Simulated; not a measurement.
# MoW3: one candidate of a structure search

The task: take a trial cell of MoW3 to zero force and stress.

Computed with an electronic-structure code (DFT PBE, scalar-relativistic, plane waves, PAW, unless a step's input says otherwise).

## 1. The structure to begin with

Symmetry: Pm-3m, No. 221, cubic system. The conventional cell has a = 4.396 Å, b = 4.396 Å, c = 4.396 Å, α = 90.00°, β = 90.00°, γ = 90.00°. Mo (site symmetry m-3m) is surrounded by 6 W at 2.20 Å. W (site symmetry 4/mmm) is surrounded by 2 Mo at 2.20 Å.

Coordinates:

```cif
data_structure
_symmetry_space_group_name_H-M 'Pm-3m'
_symmetry_Int_Tables_number 221
_cell_length_a 4.3962
_cell_length_b 4.3962
_cell_length_c 4.3962
_cell_angle_alpha 90.000
_cell_angle_beta 90.000
_cell_angle_gamma 90.000
_cell_volume 84.97
loop_
_atom_site_label
_atom_site_type_symbol
_atom_site_symmetry_multiplicity
_atom_site_Wyckoff_symbol
_atom_site_fract_x
_atom_site_fract_y
_atom_site_fract_z
_atom_site_occupancy
Mo1 Mo 1 a 0.00000 0.00000 0.00000 1
W1 W 3 d 0.50000 0.00000 0.00000 1
```

Recipe of the guess: species swapped into a database cell of ScF3 (Pm-3m, No. 221), with Mo on the Sc sites and W on the F sites. Lengths come from tabulated atomic sizes and are only a guess.

## 2. The guess as it stands, on a coarse mesh

File input.yaml:

```yaml
crystal:
  lattice:
    - [4.39623624, 0.0, 0.0]
    - [0.0, 4.39623624, 0.0]
    - [0.0, 0.0, 4.39623624]
  atoms:
    - { symbol: Mo, position: [0.0, 0.0, 0.0] }
    - { symbol: W, position: [0.5, 0.0, 0.0] }
    - { symbol: W, position: [0.0, 0.5, 0.0] }
    - { symbol: W, position: [0.0, 0.0, 0.5] }
basis:
  ecutwfc: 420
kpoints:
  mp_grid: { grid: [4, 4, 4] }
hamiltonian:
  xc: pbe
scf:
  occupations: { method: gaussian, width: 0.1 }
  lower_state_search: "off"
output:
  forces: true
  stress: true
  eigenvalues: true
```

Run with:

```bash
$ dft run input.yaml --threads 1 --pin off --max-ram 2560MiB --backend cpu --events-out ev --progress --plain --runs-dir out
```

The program printed, shortened:

```text
Warning: RAYON_NUM_THREADS=1 ignored (pool sized by the plan → 1); use --threads N
[...]
Pseudopotentials: kind: paw
Pseudopotential: Mo, paw, valence charge 14, recommended cutoff 420 eV (normal), Mo.paw
Pseudopotential: W, paw, valence charge 14, recommended cutoff 420 eV (normal), W.paw
Functional definition: PBE
[...]
Crystal: 4 atoms, lattice volume = 84.966 Å³
Basis set: ecut = 420 eV, 1647 PW (Γ), exchange–correlation on 60×60×60 points (8 copies of the dense FFT grid, shifted against one another)
Bands: 34, of which v1, the nominal top of the filled ones, is band 28 counted from 1 (27 counted from 0)
Symmetry: 48 space group operations
Space group: Pm-3m (ITA 221), of the structure as read, at distance tolerance 4.4e-5 Å
k-points: 10 of 64
[...]
SCF iter   1: F=—  HF=-36095.813483 eV  |F-HF|=—  |Δ(HF+E_count)|=         —  Δρ=1.79e-2  dr2=9.04e-2  ethr=1.77e-3  ⟨swp⟩=6.1  Hψ=1408  notcnv=0
[...]
SCF iter   7: F=-36095.799349 eV  HF=-36095.799349 eV  |F-HF|=3.81e-8  |Δ(HF+E_count)|=   1.68e-8  Δρ=6.10e-6  dr2=4.73e-8  ethr=1.79e-10  ⟨swp⟩=9.1  Hψ=1412  notcnv=0
[...]
SCF converged after 7 iterations
Free energy (F): -36095.799349 eV
[...]
E sigma→0 (E₀):  -36095.784643 eV
Entropy (-TS):   -0.029412 eV (-7.353 meV/atom)
Fermi energy:    15.331824 eV
[...]
--- Forces (eV/Å), atoms counted from 1 ---
  atom   1  Mo    -0.00000000    -0.00000000    -0.00000000
  atom   2  W      0.00000000    -0.00000000     0.00000000
  atom   3  W      0.00000000    -0.00000000     0.00000000
  atom   4  W      0.00000000    -0.00000000     0.00000000
[...]
--- Stress (GPa, compression-positive) ---
       40.797772       0.000000      -0.000000
       -0.000000      40.797772      -0.000000
        0.000000       0.000000      40.797772
  P = ⅓ Tr σ = 40.7978 GPa (407.978 kbar)
--- Band table (eV; the first three rows and the last of 10) ---
[...]
```

Wall time 1.9 s (1 thread of Arm Neoverse V1, shared host); peak memory 0.32 GiB.

The probe gives pressure 40.8 GPa, largest force 0.00 eV/Å, gap on this mesh none (metal). A guess like this is first relaxed loosely on the coarse mesh.

## 3. Coarse relaxation

Changes to input.yaml since step 2:

```diff
@@ -23 +23,6 @@
   eigenvalues: true
+relax:
+  adjacent_minimum: "off"
+  f_tol: 0.04
+  max_steps: 70
+  cell: { stress_tol: 0.4 }
```

Run with:

```bash
$ dft run input.yaml --threads 1 --pin off --max-ram 2560MiB --backend cpu --events-out ev --progress --plain --runs-dir out
```

The program printed:

```text
Warning: RAYON_NUM_THREADS=1 ignored (pool sized by the plan → 1); use --threads N
Engine: dft, aarch64-unknown-linux-gnu
[... 4 set-up lines as earlier in the session ...]
  parameter kappa = 0.804
  parameter beta = 0.06672455060314922
  exchange = pbe_x(kappa = kappa, mu = beta*pi^2/3)
  correlation = pbe_c(beta = beta)
Crystal: 4 atoms, lattice volume = 84.966 Å³
Basis set: ecut = 420 eV, 1647 PW (Γ), exchange–correlation on 60×60×60 points (8 copies of the dense FFT grid, shifted against one another)
Bands: 34, of which v1, the nominal top of the filled ones, is band 28 counted from 1 (27 counted from 0)
[... 2 set-up lines as earlier in the session ...]
k-points: 10 of 64
Non-local potential: Mo, projectors of the file, l = 0: 3, l = 1: 2, l = 2: 2, l = 3: 1
Non-local potential: W, projectors of the file, l = 0: 3, l = 1: 2, l = 2: 2, l = 3: 1
PAW form: soft (Blöchl's): semilocal exchange-correlation on the pseudo side does not see the compensation charge
PAW one-centre angular grid: Mo, 590 points (default); XC on 64 Gauss nodes
PAW one-centre angular grid: W, 590 points (default); XC on 64 Gauss nodes
Initial density: superposition of atomic densities (neutral atoms: chi_scale 0, normalization atom), corrected by the library's trained network
Initial wavefunctions: pseudopotential atomic-orbital guess
Functional: x = pbe(κ = 0.804, μ = 0.2195149727645171), c = pbe(β = 0.06672455060314922)
SCF iter   1: F=—  HF=-36095.813484 eV  |F-HF|=—  |Δ(HF+E_count)|=         —  Δρ=1.79e-2  dr2=9.04e-2  ethr=1.77e-3  ⟨swp⟩=6.1  Hψ=1408  notcnv=0
preconditioner: auto → LDOS  [metal: Δε(μ)=0.066 eV  Ē_g=4.657 eV  σ=0.100 eV  W_gap=0.36  n_scr=26 (ndim 8)  ℏωp=19.7 eV  f_vac=0.039  D(μ)=6.22/eV (n_scr^D=80)  β→1.0]
SCF iter   2: F=—  HF=-36095.803581 eV  |F-HF|=—  |Δ(HF+E_count)|=   9.90e-3  Δρ=4.15e-3  dr2=1.91e-2  ethr=1.61e-4  ⟨swp⟩=3.0  Hψ=725  notcnv=0  defer=7
SCF iter   3: F=—  HF=-36095.799429 eV  |F-HF|=—  |Δ(HF+E_count)|=   4.15e-3  Δρ=1.44e-3  dr2=1.59e-3  ethr=3.42e-5  ⟨swp⟩=2.5  Hψ=549  notcnv=0  defer=7
SCF iter   4: F=—  HF=-36095.799342 eV  |F-HF|=—  |Δ(HF+E_count)|=   8.73e-5  Δρ=3.26e-4  dr2=5.82e-5  ethr=2.84e-6  ⟨swp⟩=2.5  Hψ=488  notcnv=0  defer=7
SCF iter   5: F=—  HF=-36095.799348 eV  |F-HF|=—  |Δ(HF+E_count)|=   6.39e-6  Δρ=9.62e-5  dr2=1.00e-5  ethr=1.04e-7  ⟨swp⟩=2.8  Hψ=641  notcnv=0  defer=7
SCF iter   6: F=—  HF=-36095.799349 eV  |F-HF|=—  |Δ(HF+E_count)|=   4.42e-7  Δρ=1.98e-5  dr2=5.52e-7  ethr=1.79e-8  ⟨swp⟩=2.0  Hψ=411  notcnv=0  defer=7
SCF iter   7: F=-36095.799349 eV  HF=-36095.799349 eV  |F-HF|=3.83e-8  |Δ(HF+E_count)|=   1.69e-8  Δρ=6.10e-6  dr2=4.74e-8  ethr=1.79e-10  ⟨swp⟩=9.1  Hψ=1412  notcnv=0
SCF 1 converged in 7 iterations: F = -36095.799349 eV  dr2 = 4.74e-8
relax step   1: F+E_penalty+E_count = -36095.79934885 eV  Δ(F+E_penalty+E_count) = +0.000e0 eV  max|allowed force component| = 1.420e-28 eV/Å  Δτ_max = 0.0000 Å  P = +40.798 GPa  Ω = 84.966 Å³  (7 SCF iters, dr2 threshold 1.00e-7 eV, accepted)
Crystal: 4 atoms, lattice volume = 98.007 Å³
Basis set: ecut = 420 eV, 1935 PW (Γ), exchange–correlation on 60×60×60 points (8 copies of the dense FFT grid, shifted against one another)
Initial density: handed on by an earlier stage of this run
Initial wavefunctions: those handed on with the density
iter 1 solved again at ethr=1.98e-3 eV; its pass at ethr=3.10e-3 eV (dr2=1.11e0 eV) is discarded
SCF iter   1: F=—  HF=-36097.912693 eV  |F-HF|=—  |Δ(HF+E_count)|=         —  Δρ=2.04e-2  dr2=1.11e0  ethr=1.98e-3  ⟨swp⟩=1.0  Hψ=1912  notcnv=0
preconditioner: auto → LDOS  [metal: Δε(μ)=0.086 eV  Ē_g=3.882 eV  σ=0.100 eV  W_gap=0.46  n_scr=26 (ndim 8)  ℏωp=18.4 eV  f_vac=0.073  D(μ)=5.14/eV (n_scr^D=56)  β→1.0]
SCF iter   2: F=—  HF=-36097.840918 eV  |F-HF|=—  |Δ(HF+E_count)|=   7.18e-2  Δρ=1.47e-2  dr2=4.26e-1  ethr=1.98e-3  ⟨swp⟩=2.2  Hψ=523  notcnv=0
SCF iter   3: F=—  HF=-36097.778887 eV  |F-HF|=—  |Δ(HF+E_count)|=   6.20e-2  Δρ=1.77e-3  dr2=2.86e-3  ethr=7.61e-4  ⟨swp⟩=2.0  Hψ=566  notcnv=0  defer=2
SCF iter   4: F=—  HF=-36097.779126 eV  |F-HF|=—  |Δ(HF+E_count)|=   2.40e-4  Δρ=5.07e-4  dr2=3.20e-4  ethr=5.11e-6  ⟨swp⟩=2.2  Hψ=521  notcnv=0  defer=2
SCF iter   5: F=—  HF=-36097.779230 eV  |F-HF|=—  |Δ(HF+E_count)|=   1.03e-4  Δρ=3.14e-4  dr2=1.79e-4  ethr=5.72e-7  ⟨swp⟩=2.0  Hψ=580  notcnv=0  defer=2
SCF iter   6: F=—  HF=-36097.779208 eV  |F-HF|=—  |Δ(HF+E_count)|=   2.16e-5  Δρ=5.69e-5  dr2=3.02e-6  ethr=3.20e-7  ⟨swp⟩=2.0  Hψ=409  notcnv=0  defer=2
SCF iter   7: F=-36097.779209 eV  HF=-36097.779209 eV  |F-HF|=6.53e-9  |Δ(HF+E_count)|=   4.01e-7  Δρ=5.89e-6  dr2=2.51e-8  ethr=7.14e-10  ⟨swp⟩=8.1  Hψ=1446  notcnv=0
SCF 2 converged in 7 iterations: F = -36097.779209 eV  dr2 = 2.51e-8
relax step   2: F+E_penalty+E_count = -36097.77920860 eV  Δ(F+E_penalty+E_count) = -1.980e0 eV  max|allowed force component| = 5.292e-30 eV/Å  Δτ_max = 0.0000 Å  P = +10.806 GPa  Ω = 98.007 Å³  energy of the carried Pulay correction = -3.821e-3 eV  (7 SCF iters, dr2 threshold 4.00e-7 eV, accepted)
Crystal: 4 atoms, lattice volume = 103.734 Å³
Basis set: ecut = 420 eV, 2007 PW (Γ), exchange–correlation on 60×60×60 points (8 copies of the dense FFT grid, shifted against one another)
iter 1 solved again at ethr=2.02e-4 eV; its pass at ethr=3.10e-3 eV (dr2=1.13e-1 eV) is discarded
SCF iter   1: F=—  HF=-36098.026280 eV  |F-HF|=—  |Δ(HF+E_count)|=         —  Δρ=6.29e-3  dr2=1.13e-1  ethr=2.02e-4  ⟨swp⟩=1.0  Hψ=1854  notcnv=0
preconditioner: auto → LDOS  [metal: Δε(μ)=0.126 eV  Ē_g=3.632 eV  σ=0.100 eV  W_gap=0.49  n_scr=26 (ndim 8)  ℏωp=17.9 eV  f_vac=0.072  D(μ)=5.45/eV (n_scr^D=56)  β→1.0]
SCF iter   2: F=—  HF=-36098.012214 eV  |F-HF|=—  |Δ(HF+E_count)|=   1.41e-2  Δρ=2.92e-3  dr2=9.93e-3  ethr=2.02e-4  ⟨swp⟩=2.0  Hψ=437  notcnv=0
SCF iter   3: F=—  HF=-36098.011565 eV  |F-HF|=—  |Δ(HF+E_count)|=   6.48e-4  Δρ=4.52e-4  dr2=3.00e-4  ethr=1.77e-5  ⟨swp⟩=2.0  Hψ=440  notcnv=0
SCF iter   4: F=—  HF=-36098.011765 eV  |F-HF|=—  |Δ(HF+E_count)|=   2.00e-4  Δρ=1.71e-4  dr2=4.84e-5  ethr=5.36e-7  ⟨swp⟩=2.1  Hψ=440  notcnv=0
SCF iter   5: F=—  HF=-36098.011763 eV  |F-HF|=—  |Δ(HF+E_count)|=   2.34e-6  Δρ=2.31e-5  dr2=4.68e-7  ethr=8.64e-8  ⟨swp⟩=2.0  Hψ=436  notcnv=0
SCF iter   6: F=-36098.011763 eV  HF=-36098.011763 eV  |F-HF|=1.51e-8  |Δ(HF+E_count)|=   3.38e-7  Δρ=4.41e-6  dr2=1.62e-8  ethr=7.14e-10  ⟨swp⟩=6.7  Hψ=1348  notcnv=0
SCF 3 converged in 6 iterations: F = -36098.011763 eV  dr2 = 1.62e-8
relax step   3: F+E_penalty+E_count = -36098.01176315 eV  Δ(F+E_penalty+E_count) = -2.326e-1 eV  max|allowed force component| = 7.297e-30 eV/Å  Δτ_max = 0.0000 Å  P = +2.760 GPa  Ω = 103.734 Å³  energy of the carried Pulay correction = -5.333e-3 eV  (6 SCF iters, dr2 threshold 4.00e-7 eV, accepted)
Crystal: 4 atoms, lattice volume = 105.855 Å³
Basis set: ecut = 420 eV, 2103 PW (Γ), exchange–correlation on 60×60×60 points (8 copies of the dense FFT grid, shifted against one another)
iter 1 solved again at ethr=1.76e-5 eV; its pass at ethr=3.10e-3 eV (dr2=9.86e-3 eV) is discarded
SCF iter   1: F=—  HF=-36098.032994 eV  |F-HF|=—  |Δ(HF+E_count)|=         —  Δρ=2.01e-3  dr2=1.02e-2  ethr=1.76e-5  ⟨swp⟩=1.8  Hψ=1729  notcnv=0
preconditioner: auto → LDOS  [metal: Δε(μ)=0.084 eV  Ē_g=3.568 eV  σ=0.100 eV  W_gap=0.42  n_scr=26 (ndim 8)  ℏωp=17.7 eV  f_vac=0.072  D(μ)=6.48/eV (n_scr^D=80)  β→1.0]
SCF iter   2: F=—  HF=-36098.031828 eV  |F-HF|=—  |Δ(HF+E_count)|=   1.17e-3  Δρ=1.16e-3  dr2=2.08e-3  ethr=1.76e-5  ⟨swp⟩=2.0  Hψ=436  notcnv=0
SCF iter   3: F=—  HF=-36098.031695 eV  |F-HF|=—  |Δ(HF+E_count)|=   1.33e-4  Δρ=2.49e-4  dr2=1.51e-4  ethr=3.72e-6  ⟨swp⟩=2.0  Hψ=428  notcnv=0
SCF iter   4: F=—  HF=-36098.031918 eV  |F-HF|=—  |Δ(HF+E_count)|=   2.22e-4  Δρ=5.52e-5  dr2=4.53e-6  ethr=2.69e-7  ⟨swp⟩=2.0  Hψ=417  notcnv=0
SCF iter   5: F=-36098.031918 eV  HF=-36098.031918 eV  |F-HF|=1.16e-8  |Δ(HF+E_count)|=   4.10e-8  Δρ=9.31e-6  dr2=7.84e-8  ethr=7.14e-10  ⟨swp⟩=6.7  Hψ=1432  notcnv=0
SCF 4 converged in 5 iterations: F = -36098.031918 eV  dr2 = 7.84e-8
relax step   4: F+E_penalty+E_count = -36098.03191774 eV  Δ(F+E_penalty+E_count) = -2.015e-2 eV  max|allowed force component| = 5.374e-30 eV/Å  Δτ_max = 0.0000 Å  P = +0.412 GPa  Ω = 105.855 Å³  energy of the carried Pulay correction = -5.871e-3 eV  (5 SCF iters, dr2 threshold 4.00e-7 eV, accepted)
Crystal: 4 atoms, lattice volume = 106.254 Å³
iter 1 solved again at ethr=5.68e-7 eV; its pass at ethr=3.10e-3 eV (dr2=3.18e-4 eV) is discarded
SCF iter   1: F=—  HF=-36098.032120 eV  |F-HF|=—  |Δ(HF+E_count)|=         —  Δρ=3.67e-4  dr2=3.28e-4  ethr=5.68e-7  ⟨swp⟩=2.0  Hψ=1604  notcnv=0
preconditioner: auto → LDOS  [metal: Δε(μ)=0.083 eV  Ē_g=3.559 eV  σ=0.100 eV  W_gap=0.43  n_scr=26 (ndim 8)  ℏωp=17.6 eV  f_vac=0.072  D(μ)=6.75/eV (n_scr^D=80)  β→1.0]
SCF iter   2: F=—  HF=-36098.032335 eV  |F-HF|=—  |Δ(HF+E_count)|=   2.14e-4  Δρ=2.23e-4  dr2=7.85e-5  ethr=5.68e-7  ⟨swp⟩=2.0  Hψ=437  notcnv=0
SCF iter   3: F=—  HF=-36098.032330 eV  |F-HF|=—  |Δ(HF+E_count)|=   4.96e-6  Δρ=4.90e-5  dr2=5.96e-6  ethr=1.40e-7  ⟨swp⟩=2.0  Hψ=423  notcnv=0
SCF iter   4: F=-36098.032329 eV  HF=-36098.032329 eV  |F-HF|=7.26e-8  |Δ(HF+E_count)|=   6.73e-7  Δρ=1.07e-5  dr2=1.61e-7  ethr=7.14e-10  ⟨swp⟩=3.9  Hψ=1287  notcnv=0
SCF 5 converged in 4 iterations: F = -36098.032329 eV  dr2 = 1.61e-7
relax step   5: F+E_penalty+E_count = -36098.03232890 eV  Δ(F+E_penalty+E_count) = -4.112e-4 eV  max|allowed force component| = 2.906e-29 eV/Å  Δτ_max = 0.0000 Å  P = +0.001 GPa  Ω = 106.254 Å³  energy of the carried Pulay correction = -5.971e-3 eV  (4 SCF iters, dr2 threshold 4.00e-7 eV, accepted)
Basis set: ecut = 420 eV, 2103 PW (Γ), exchange–correlation on 64×64×64 points (8 copies of the dense FFT grid, shifted against one another)
Initial wavefunctions: pseudopotential atomic-orbital guess (no wavefunctions were taken with the density)
iter 1 solved again at ethr=5.98e-8 eV; its pass at ethr=3.10e-3 eV (dr2=3.35e-5 eV) is discarded
SCF iter   1: F=—  HF=-36098.037058 eV  |F-HF|=—  |Δ(HF+E_count)|=         —  Δρ=4.22e-4  dr2=1.16e-5  ethr=5.98e-8  ⟨swp⟩=4.3  Hψ=2366  notcnv=0
preconditioner: auto → LDOS  [metal: Δε(μ)=0.083 eV  Ē_g=3.560 eV  σ=0.100 eV  W_gap=0.43  n_scr=26 (ndim 8)  ℏωp=17.6 eV  f_vac=0.073  D(μ)=6.76/eV (n_scr^D=80)  β→1.0]
SCF iter   2: F=—  HF=-36098.038529 eV  |F-HF|=—  |Δ(HF+E_count)|=   1.47e-3  Δρ=2.82e-5  dr2=6.46e-7  ethr=2.07e-8  ⟨swp⟩=3.0  Hψ=707  notcnv=0
SCF iter   3: F=—  HF=-36098.038529 eV  |F-HF|=—  |Δ(HF+E_count)|=   5.31e-8  Δρ=1.05e-5  dr2=2.22e-7  ethr=1.15e-9  ⟨swp⟩=2.4  Hψ=564  notcnv=0
SCF iter   4: F=—  HF=-36098.038529 eV  |F-HF|=—  |Δ(HF+E_count)|=   2.17e-8  Δρ=3.81e-6  dr2=1.82e-8  ethr=3.96e-10  ⟨swp⟩=2.0  Hψ=399  notcnv=0
SCF iter   5: F=-36098.038529 eV  HF=-36098.038529 eV  |F-HF|=1.38e-9  |Δ(HF+E_count)|=  6.55e-11  Δρ=1.43e-6  dr2=2.38e-9  ethr=4.57e-12  ⟨swp⟩=5.6  Hψ=1328  notcnv=0
SCF 6 converged in 5 iterations: F = -36098.038529 eV  dr2 = 2.38e-9
relax step   6: F+E_penalty+E_count = -36098.03852874 eV  Δ(F+E_penalty+E_count) = -6.200e-3 eV  max|allowed force component| = 7.981e-29 eV/Å  Δτ_max = 0.0000 Å  P = +0.036 GPa  Ω = 106.254 Å³  stress off target by 3.64e-2 GPa  SCF on the basis re-selected at this cell (its energy is not comparable with the rows above)  (5 SCF iters)
basis re-selected at this cell: Δ(F+E_penalty+E_count) = -6.200e-3 eV, ΔP = +0.036 GPa vs the last step (what re-selecting the basis moved, of the pressure what is left beyond the Pulay correction that the steps carried, after the strain that the cell walked since its last selection, with what the two solves' SCF thresholds leave and, on support functions, any second-order correction that the steps lacked; it is no measure of the basis error at this ecutwfc). The dense FFT grid was sized anew with the basis: this SCF ran on 32×32×32 points, the steps before it on 30×30×30, so part of this shift can come from that change (see relax.cell in the input reference). This SCF's stress stands 3.64e-2 GPa from its target on what of the cell is left free (relax.cell.stress_tol is 4.00e-1 GPa) and its largest allowed force component is 7.98e-29 eV/Å (relax.f_tol is 4.00e-2 eV/Å): within both
SCF converged after 5 iterations
Free energy (F): -36098.038529 eV
Harris-Foulkes:  -36098.038529 eV  (|F-HF|=1.38e-9)
Internal energy: -36098.004717 eV  (E = F + TS)
E sigma→0 (E₀):  -36098.021623 eV
Entropy (-TS):   -0.033812 eV (-8.453 meV/atom)
Fermi energy:    11.405039 eV
--- Per-component energies (eV) ---
  E_band       = -895.106303
  E_kinetic    = 1781.137355
  E_local      = -5774.834286  (includes V_loc(G=0)·N_el)
  E_nonlocal   = 157.750287
  E_hartree    = 2197.477830
  E_xc         = -972.996074
  E_vxc        = -930.500045  (∫ρ·V_xc dr)
  E_paw        = -28892.325655  (= ΣΔE_a)
  E_vpaw       = -523.613486  (= ΣTr[D̂ρ^β])
  E_aug_tail   = -0.000136  (compensation charges beyond the density's cutoff)
  E_ewald      = -4594.214038
  E_smearing   = -0.033812  (= −TS)
  E_closure    = -0.000000  (closes the sum)
  Σ components = -36098.038529   (vs F -36098.038529, Δ=0.00e0)
--- Forces (eV/Å), atoms counted from 1 ---
  atom   1  Mo     0.00000000    -0.00000000     0.00000000
  atom   2  W      0.00000000    -0.00000000    -0.00000000
  atom   3  W      0.00000000     0.00000000     0.00000000
  atom   4  W      0.00000000    -0.00000000     0.00000000
  max |Σ_I F_I| component: 1.18e-28 eV/Å
--- Stress (GPa, compression-positive) ---
        0.036418       0.000000      -0.000000
        0.000000       0.036418      -0.000000
       -0.000000      -0.000000       0.036418
  P = ⅓ Tr σ = 0.0364 GPa (0.364 kbar)
--- Band table (eV; the first three rows and the last of 10) ---
  k-point 0: bands = ["-63.0338", "-63.0174", "-63.0174", "-49.0696", "-27.8251", "-27.8251", "-27.8251", "-27.1744", "-27.1744", "-27.1744", "-27.1723", "-27.1723", "-27.1723", "-22.8603", "-22.8603", "-22.8603", "5.1202", "6.3677", "6.3677", "6.3677", "6.4693", "6.4693", "8.8784", "9.5103", "9.5103", "11.9234", "11.9234", "11.9234", "13.4904", "13.4904", "13.4904", "13.5099", "13.5099", "13.5099"]
  k-point 1: bands = ["-63.0316", "-63.0192", "-63.0174", "-49.0744", "-27.8177", "-27.8177", "-27.6252", "-27.1810", "-27.1797", "-27.1797", "-27.1749", "-27.1732", "-27.1732", "-23.1506", "-22.8652", "-22.8652", "5.5419", "6.4134", "6.5133", "6.8182", "6.8182", "7.2724", "9.2307", "9.4361", "9.9059", "11.4262", "11.4262", "11.7491", "11.9164", "11.9775", "11.9775", "12.9520", "13.4914", "14.8191"]
  k-point 2: bands = ["-63.0283", "-63.0219", "-63.0174", "-49.0793", "-27.8101", "-27.8101", "-27.3774", "-27.2126", "-27.1860", "-27.1860", "-27.1754", "-27.1732", "-27.1732", "-23.4640", "-22.8702", "-22.8702", "5.9254", "6.4610", "6.5555", "7.4845", "7.4845", "8.4445", "8.9258", "10.2078", "10.2820", "10.2820", "10.6318", "11.4665", "11.5795", "11.7821", "11.7821", "11.9409", "13.2317", "13.4924"]
  k-point 9: bands = ["-63.0219", "-63.0219", "-63.0219", "-49.0987", "-27.4118", "-27.3597", "-27.3597", "-27.2484", "-27.2484", "-27.2484", "-27.1246", "-27.1246", "-27.1246", "-23.4930", "-23.4930", "-23.4930", "8.1636", "8.1636", "8.1636", "9.3720", "9.4228", "9.4228", "9.4228", "10.3640", "10.3640", "10.3640", "11.1489", "11.1489", "11.5229", "11.6775", "11.6775", "11.6775", "12.5167", "12.5167"]
--- Relaxed structure (5 steps of the walk, 5 accepted, 1 SCFs on fresh bases) ---
  F+E_penalty+E_count = -36098.03852874 eV   max|allowed force component| = 7.981e-29 eV/Å   (the final SCF, on the basis selected at the relaxed cell)
  cell:  # Å, volume = 106.2541 Å³
    - [4.736402182929242, 4.814824860968095e-35, -4.975319023000359e-34]
    - [1.5888922041194696e-33, 4.736402182929242, 6.419766481290786e-35]
    - [-4.975319023000359e-34, 6.419766481290786e-35, 4.736402182929242]
  atoms:
    - { symbol: Mo, position: [-1.3033061172694559e-33, 4.745932639906894e-35, -9.491865279831346e-35] }
    - { symbol: W, position: [0.5000000000000001, -3.030095454715263e-34, 5.11100438144688e-35] }
    - { symbol: W, position: [9.017272015838882e-34, 0.5000000000000001, 2.1904304491925641e-35] }
    - { symbol: W, position: [6.534784173422894e-34, 3.2856456737948436e-35, 0.5000000000000001] }
```

It took 12 s on 1 thread of Arm Neoverse V1, shared host; peak memory 0.36 GiB.

Relaxation path:

| step | E - E(step 1) (eV/cell) | largest force component (eV/Å) | pressure (GPa) | volume (Å³) |
| --- | --- | --- | --- | --- |
| 1 | 0.0000 | 0.0000 | 40.80 | 84.97 |
| 2 | -1.9799 | 0.0000 | 10.81 | 98.01 |
| 3 | -2.2124 | 0.0000 | 2.76 | 103.73 |
| 4 | -2.2326 | 0.0000 | 0.41 | 105.86 |
| 5 | -2.2330 | 0.0000 | 0.00 | 106.25 |
| 6 | -2.2392 | 0.0000 | 0.04 | 106.25 |

Step 1 is the start. Step 6 repeats the geometry before it on a plane-wave basis chosen anew for that cell, so its energy need not be comparable with the rows above.

|  | before | after | change |
| --- | --- | --- | --- |
| a (Å) | 4.396 | 4.736 | +7.7 % |
| b (Å) | 4.396 | 4.736 | +7.7 % |
| c (Å) | 4.396 | 4.736 | +7.7 % |
| volume (Å³/atom) | 21.24 | 26.56 | +25.1 % |
| shortest distance (Å) | 2.198 | 2.368 | +7.7 % |
| space group (0.01 Å) | Pm-3m | Pm-3m | same |

The run keeps the 48 symmetry operations of the start, so it could not have lowered the symmetry.

(Part 1 of 2 ends here.)
